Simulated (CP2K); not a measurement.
# CH8B2N2 (SMILES CBNBN): PM6

What is the energy difference between two shapes of CH8B2N2 at PM6? 

The results are computed with CP2K 2026.2.

2 further runs of the same task are left out: 1 that didn't finish, 1 set aside as unsound or not needed.

## (1) The system as given

CH8B2N2: 13 atoms, total charge 0, spin state singlet. As SMILES, `CBNBN`. Geometry: a rough force-field guess. This is one conformer, not always the lowest.

Bond lengths: C1–B2 1.560 Å, B2–N3 1.494 Å, N3–B4 1.576 Å, B4–N5 1.454 Å, C1–H6 1.137 Å, C1–H7 1.063 Å, C1–H8 1.146 Å, B2–H9 1.155 Å, N3–H10 1.068 Å, B4–H11 1.241 Å, N5–H12 1.023 Å, N5–H13 1.023 Å. Some angles: C1–B2–N3 118.8°, B2–N3–B4 110.7°, N3–B4–N5 122.8°, C1–B2–H9 121.8°, N3–B2–H9 119.3°, B2–C1–H6 109.8°, B2–C1–H7 112.7°, B2–C1–H8 106.4°, B2–N3–H10 110.9°, B4–N3–H10 105.2°.

## (2) The energy at PM6

The input, calc.inp:

```
&GLOBAL
 PROJECT calc
 RUN_TYPE ENERGY
 PRINT_LEVEL MEDIUM
&END GLOBAL
&FORCE_EVAL
 METHOD Quickstep
 &DFT
  &QS
   METHOD PM6
   EPS_DEFAULT 1.0E-10
   &SE
    &COULOMB
     CUTOFF [angstrom] 50
     RC_RANGE [angstrom] 0
    &END COULOMB
    &EXCHANGE
     CUTOFF [angstrom] 50
     RC_RANGE [angstrom] 0
    &END EXCHANGE
   &END SE
  &END QS
  &POISSON
   PERIODIC NONE
   POISSON_SOLVER ANALYTIC
  &END POISSON
  &SCF
   SCF_GUESS ATOMIC
   EPS_SCF 1.0E-07
   MAX_SCF 100
   &DIAGONALIZATION
    ALGORITHM STANDARD
   &END DIAGONALIZATION
   &MIXING
    METHOD DIRECT_P_MIXING
    ALPHA 0.4
   &END MIXING
  &END SCF
  &PRINT
   &MOMENTS
    PERIODIC F
    REFERENCE COM
    MAX_MOMENT 1
   &END MOMENTS
   &MO ON
    ENERGIES T
    OCCUPATION_NUMBERS T
    NDIGITS 6
    &EACH
     QS_SCF 0
    &END EACH
    ADD_LAST NUMERIC
   &END MO
   &HIRSHFELD OFF
   &END HIRSHFELD
  &END PRINT
 &END DFT
 &SUBSYS
  &CELL
   ABC 21.9 19.3 19
   PERIODIC NONE
  &END CELL
  &COORD
   C     -2.092400    -0.799100    -0.227900
   B     -0.718800    -0.331700    -0.801000
   N      0.519700    -0.593300    -0.007300
   B      1.162500     0.759100     0.484800
   N      2.492600     1.191000     0.085000
   H     -2.327600    -0.224700     0.724500
   H     -2.139600    -1.850400    -0.081400
   H     -2.889600    -0.449800    -0.973500
   H     -0.637700     0.231200    -1.806200
   H      0.294000    -1.136300     0.884100
   H      0.421500     1.432700     1.217900
   H      2.942000     0.448500    -0.455600
   H      2.993800     1.288100     0.971300
  &END COORD
  &TOPOLOGY
   &CENTER_COORDINATES
   &END CENTER_COORDINATES
  &END TOPOLOGY
 &END SUBSYS
&END FORCE_EVAL
```

Launch:

```console
OMP_NUM_THREADS=1 cp2k.psmp calc.inp > calc.out
```

What it wrote:

```text
CP2K| version string:                                       CP2K version 2026.2
 CP2K| Input file name                                                  calc.inp

 GLOBAL| Basis set file name                                           BASIS_SET
 GLOBAL| Potential file name                                           POTENTIAL
 GLOBAL| Coordinate file name                                      __STD_INPUT__
 GLOBAL| Method name                                                        CP2K
 GLOBAL| Project name                                                       calc
 GLOBAL| Run type                                                         ENERGY
 GLOBAL| FFT library                                                       FFTW3
 GLOBAL| Diagonalization library                                       ScaLAPACK
 GLOBAL| Global print level                                               MEDIUM
 GLOBAL| Total number of message passing processes                             1
 GLOBAL| Number of threads for this process                                    1
 GLOBAL| CPU model name                                                  UNKNOWN

 CELL| Volume [angstrom^3]:                                          8030.730000
 CELL| Vector a [angstrom]:      21.900     0.000     0.000   |a| =    21.900000
 CELL| Vector b [angstrom]:       0.000    19.300     0.000   |b| =    19.300000
 CELL| Vector c [angstrom]:       0.000     0.000    19.000   |c| =    19.000000
 CELL| Angle (b,c), alpha [degree]:                                    90.000000
 CELL| Angle (a,c), beta  [degree]:                                    90.000000
 CELL| Angle (a,b), gamma [degree]:                                    90.000000
 CELL| Numerically orthorhombic:                                             YES
 CELL| Periodicity                                                          NONE

 GENERATE|  Preliminary Number of Bonds generated:                             0
 GENERATE|  Achieved consistency in connectivity generation.

                                   2008 - 2015

 SEMIEMPIRICAL|                             Coulomb Integral cutoff/taper values
 SEMIEMPIRICAL| Cutoff [a.u.]                                             94.486
 SEMIEMPIRICAL| Taper  [a.u.]                                             94.486
 SEMIEMPIRICAL| Range  [a.u.]                                              0.000

 SEMIEMPIRICAL|                            Exchange Integral cutoff/taper values
 SEMIEMPIRICAL| Cutoff [a.u.]                                             94.486
 SEMIEMPIRICAL| Taper  [a.u.]                                             94.486
 SEMIEMPIRICAL| Range  [a.u.]                                              0.000

 ATOMIC KIND INFORMATION

  1. Atomic kind: C                                     Number of atoms:       1

     Orbital Basis Set                                             Carbon_STO-6G

       Number of orbital shell sets:                                           2
       Number of orbital shells:                                               2
       Number of primitive Cartesian functions:                               12
       Number of Cartesian basis functions:                                    4
       Number of spherical basis functions:                                    4
       Norm type:                                                              2

     AE Potential information for                                         Carbon
       Gaussian exponent of the core charge distribution:               3.373250
       Electronic configuration (s p d ...):                       2   2   0   0

  2. Atomic kind: B                                     Number of atoms:       2

     Orbital Basis Set                                              Boron_STO-6G

       Number of orbital shell sets:                                           2
       Number of orbital shells:                                               2
       Number of primitive Cartesian functions:                               12
       Number of Cartesian basis functions:                                    4
       Number of spherical basis functions:                                    4
       Norm type:                                                              2

     AE Potential information for                                          Boron
       Gaussian exponent of the core charge distribution:               2.974420
       Electronic configuration (s p d ...):                       2   1   0   0

  3. Atomic kind: N                                     Number of atoms:       2

     Orbital Basis Set                                           Nitrogen_STO-6G

       Number of orbital shell sets:                                           2
       Number of orbital shells:                                               2
       Number of primitive Cartesian functions:                               12
       Number of Cartesian basis functions:                                    4
       Number of spherical basis functions:                                    4
       Norm type:                                                              2

     AE Potential information for                                       Nitrogen
       Gaussian exponent of the core charge distribution:               3.555556
       Electronic configuration (s p d ...):                       2   3   0   0

  4. Atomic kind: H                                     Number of atoms:       8

     Orbital Basis Set                                           Hydrogen_STO-6G

       Number of orbital shell sets:                                           1
       Number of orbital shells:                                               1
       Number of primitive Cartesian functions:                                6
       Number of Cartesian basis functions:                                    1
       Number of spherical basis functions:                                    1
       Norm type:                                                              2

     AE Potential information for                                       Hydrogen
       Gaussian exponent of the core charge distribution:              12.500000
       Electronic configuration (s p d ...):                       1   0   0   0

 MOLECULE KIND INFORMATION

 All atoms are their own molecule, skipping detailed information

 TOTAL NUMBERS AND MAXIMUM NUMBERS

  Total number of            - Atomic kinds:                                   4
                             - Atoms:                                         13
                             - Shell sets:                                    18
                             - Shells:                                        18
                             - Primitive Cartesian functions:                108
                             - Cartesian basis functions:                     28
                             - Spherical basis functions:                     28

  Maximum angular momentum of the orbital basis functions:                     1

 MODULE QUICKSTEP: ATOMIC COORDINATES IN ANGSTROM

   Atom Kind Element         X             Y             Z       Z(eff)     Mass
      1    1 C     6      8.805500      9.059750      9.566250   4.0000  12.0107
      2    2 B     5     10.179100      9.527150      8.993150   3.0000  10.8110
      3    3 N     7     11.417600      9.265550      9.786850   5.0000  14.0067
      4    2 B     5     12.060400     10.617950     10.278950   3.0000  10.8110
      5    3 N     7     13.390500     11.049850      9.879150   5.0000  14.0067
      6    4 H     1      8.570300      9.634150     10.518650   1.0000   1.0079
      7    4 H     1      8.758300      8.008450      9.712750   1.0000   1.0079
      8    4 H     1      8.008300      9.409050      8.820650   1.0000   1.0079
      9    4 H     1     10.260200     10.090050      7.987950   1.0000   1.0079
     10    4 H     1     11.191900      8.722550     10.678250   1.0000   1.0079
     11    4 H     1     11.319400     11.291550     11.012050   1.0000   1.0079
     12    4 H     1     13.839900     10.307350      9.338550   1.0000   1.0079
     13    4 H     1     13.891700     11.146950     10.765450   1.0000   1.0079

 SCF PARAMETERS         Density guess:                                    ATOMIC
                        --------------------------------------------------------
                        max_scf:                                             100
                        max_scf_history:                                       0
                        max_diis:                                              4
                        --------------------------------------------------------
                        eps_scf:                                        1.00E-07
                        eps_scf_history:                                0.00E+00
                        eps_diis:                                       1.00E-01
                        eps_eigval:                                     1.00E-05
                        --------------------------------------------------------
                        level_shift [a.u.]:                             0.000000
                        --------------------------------------------------------
                        Mixing method:                           DIRECT_P_MIXING
                        --------------------------------------------------------
                        No outer SCF

 PW_GRID| Information for grid number                                          1
 PW_GRID| Cutoff [a.u.]                                                      1.0
 PW_GRID| spherical cutoff:                                                   NO
 PW_GRID|   Bounds   1            -10       9                Points:          20
 PW_GRID|   Bounds   2             -9       8                Points:          18
 PW_GRID|   Bounds   3             -9       8                Points:          18
 PW_GRID| Volume element (a.u.^3)   8.363         Volume (a.u.^3)     54194.0530
 PW_GRID| Grid span                                                    FULLSPACE

 POISSON| Solver                                                        ANALYTIC
 POISSON| Periodicity                                                       NONE

 Extrapolation method: initial_guess

 Number of electrons:                                                         28
 Number of occupied orbitals:                                                 14
 Number of molecular orbitals:                                                14

 Number of orbital functions:                                                 28
 Number of independent orbital functions:                                     28

 SCF WAVEFUNCTION OPTIMIZATION

  Step     Update method      Time    Convergence         Total energy    Change
  ------------------------------------------------------------------------------
     1 P_Mix/Diag. 0.40E+00    0.0     0.80620409       -17.8456814154 -1.78E+01
     2 P_Mix/Diag. 0.40E+00    0.0     0.48673336       -20.4629932899 -2.62E+00
     3 P_Mix/Diag. 0.40E+00    0.0     0.29348346       -22.3919218985 -1.93E+00
     4 P_Mix/Diag. 0.40E+00    0.0     0.17696737       -23.6815103573 -1.29E+00
     5 P_Mix/Diag. 0.40E+00    0.0     0.10676991       -24.5043281306 -8.23E-01
     6 P_Mix/Diag. 0.40E+00    0.0     0.06448027       -25.0164736048 -5.12E-01
     7 DIIS/Diag.  0.38E-02    0.0     0.06555618       -25.3308679265 -3.14E-01
     8 DIIS/Diag.  0.49E-03    0.0     0.00323644       -25.8156114404 -4.85E-01
     9 DIIS/Diag.  0.93E-03    0.0     0.01321477       -25.8156044689  6.97E-06
    10 DIIS/Diag.  0.29E-02    0.0     0.01273950       -25.8153507924  2.54E-04
    11 DIIS/Diag.  0.13E-02    0.0     0.00605701       -25.8155577053 -2.07E-04
    12 DIIS/Diag.  0.17E-03    0.0     0.00064425       -25.8156180266 -6.03E-05
    13 DIIS/Diag.  0.39E-04    0.0     0.00012973       -25.8156184903 -4.64E-07
    14 DIIS/Diag.  0.12E-04    0.0     0.00005073       -25.8156185357 -4.54E-08
    15 DIIS/Diag.  0.24E-05    0.0     0.00001002       -25.8156185420 -6.38E-09
    16 DIIS/Diag.  0.85E-06    0.0     0.00000239       -25.8156185422 -1.95E-10
    17 DIIS/Diag.  0.37E-06    0.0     0.00000154       -25.8156185422 -1.46E-11
    18 DIIS/Diag.  0.98E-07    0.0     0.00000023       -25.8156185422 -3.35E-12
    19 DIIS/Diag.  0.69E-07    0.0     0.00000009       -25.8156185422 -1.63E-13

  *** SCF run converged in    19 steps ***

  Core-core repulsion energy [eV]:                           1840.85298658581360
  Core Hamiltonian energy [eV]:                             -1106.12324392790379
  Two-electron integral energy [eV]:                        -2874.41689661099917
  Electronic energy [eV]:                                   -2543.33169223340337

  Total energy [eV]:                                         -702.47870564758989

  Atomic reference energy [eV]:                               701.20814696666082
  Heat of formation [kcal/mol]:                               -29.29978155621517

 MO| EIGENVALUES AND OCCUPATION NUMBERS
 MO|
 MO|  Index      Eigenvalue [a.u.]        Eigenvalue [eV]             Occupation
 MO|      1              -1.124518             -30.599704               2.000000
 MO|      2              -1.042433             -28.366042               2.000000
 MO|      3              -0.881920             -23.998260               2.000000
 MO|      4              -0.639656             -17.405931               2.000000
 MO|      5              -0.631219             -17.176348               2.000000
 MO|      6              -0.616390             -16.772821               2.000000
 MO|      7              -0.529317             -14.403454               2.000000
 MO|      8              -0.510659             -13.895729               2.000000
 MO|      9              -0.500455             -13.618067               2.000000
 MO|     10              -0.485960             -13.223632               2.000000
 MO|     11              -0.439038             -11.946833               2.000000
 MO|     12              -0.401008             -10.911988               2.000000
 MO|     13              -0.391230             -10.645913               2.000000
 MO|     14              -0.342483              -9.319448               2.000000
 MO| Sum:                                                              28.000000
 MO| E(Fermi):           -0.342483 a.u.         -9.319448 eV

 POPULATION ANALYSIS

  # Atom   Element   Kind        Atomic population                    Net charge
       1      C         1                 4.620125                     -0.620125
       2      B         2                 2.839720                      0.160280
       4      B         2                 2.787438                      0.212562
       3      N         3                 5.565085                     -0.565085
       5      N         3                 5.470227                     -0.470227
       6      H         4                 0.837017                      0.162983
       7      H         4                 0.837897                      0.162103
       8      H         4                 0.837679                      0.162321
       9      H         4                 0.942905                      0.057095
      10      H         4                 0.771917                      0.228083
      11      H         4                 0.950354                      0.049646
      12      H         4                 0.773224                      0.226776
      13      H         4                 0.766412                      0.233588
 # Total charge                          28.000000                     -0.000000

 SE_DIPOLE| Dipole type                                             non-periodic
 SE_DIPOLE| Moment [a.u.]          -0.28068788       0.09792423      -0.95172168
 SE_DIPOLE| Moment [Debye]         -0.71343735       0.24889855      -2.41903499
 SE_DIPOLE| Derivative [a.u.]       0.00000000       0.00000000       0.00000000

 ENERGY| Total FORCE_EVAL ( QS ) energy [hartree]            -25.815618542249737

 MEMORY| Estimated peak process memory [MiB]                                 138

 -------------------------------------------------------------------------------
 ----                             MULTIGRID INFO                            ----
 -------------------------------------------------------------------------------
 total grid count     :          1806              cutoff [a.u.]            1.00

 -------------------------------------------------------------------------------
 -                                                                             -
 -                                T I M I N G                                  -
 -                                                                             -
 -------------------------------------------------------------------------------
 SUBROUTINE                       CALLS  ASD         SELF TIME        TOTAL TIME
                                MAXIMUM       AVERAGE  MAXIMUM  AVERAGE  MAXIMUM
 CP2K                                 1  1.0    0.004    0.004    0.056    0.056
 qs_energies                          1  2.0    0.000    0.000    0.044    0.044
 scf_env_do_scf                       1  3.0    0.000    0.000    0.041    0.041
 scf_env_do_scf_inner_loop           19  4.0    0.001    0.001    0.041    0.041
 qs_scf_new_mos                      19  5.0    0.000    0.000    0.026    0.026
 calculate_dm_sparse                 19  6.0    0.000    0.000    0.014    0.014
 cp_dbcsr_plus_fm_fm_t               19  7.0    0.000    0.000    0.014    0.014
 dbcsr_multiply_generic              19  8.0    0.001    0.001    0.011    0.011
 qs_ks_update_qs_env                 19  5.0    0.000    0.000    0.011    0.011
 rebuild_ks_matrix                   19  6.0    0.000    0.000    0.010    0.010
 build_se_fock_matrix                19  7.0    0.000    0.000    0.010    0.010
 build_fock_matrix_coulomb           19  8.0    0.002    0.002    0.007    0.007
 qs_init_subsys                       1  2.0    0.001    0.001    0.006    0.006
 copy_dbcsr_to_fm                    19  6.0    0.000    0.000    0.004    0.004
 make_m2s                            38  9.0    0.000    0.000    0.004    0.004
 -------------------------------------------------------------------------------

 -------------------------------------------------------------------------------
```

Run time: 0.51 s. Hardware: 1 thread of Arm Neoverse N1, shared host; peak memory 0.14 GiB.

(Part 1 of 2 ends here.)
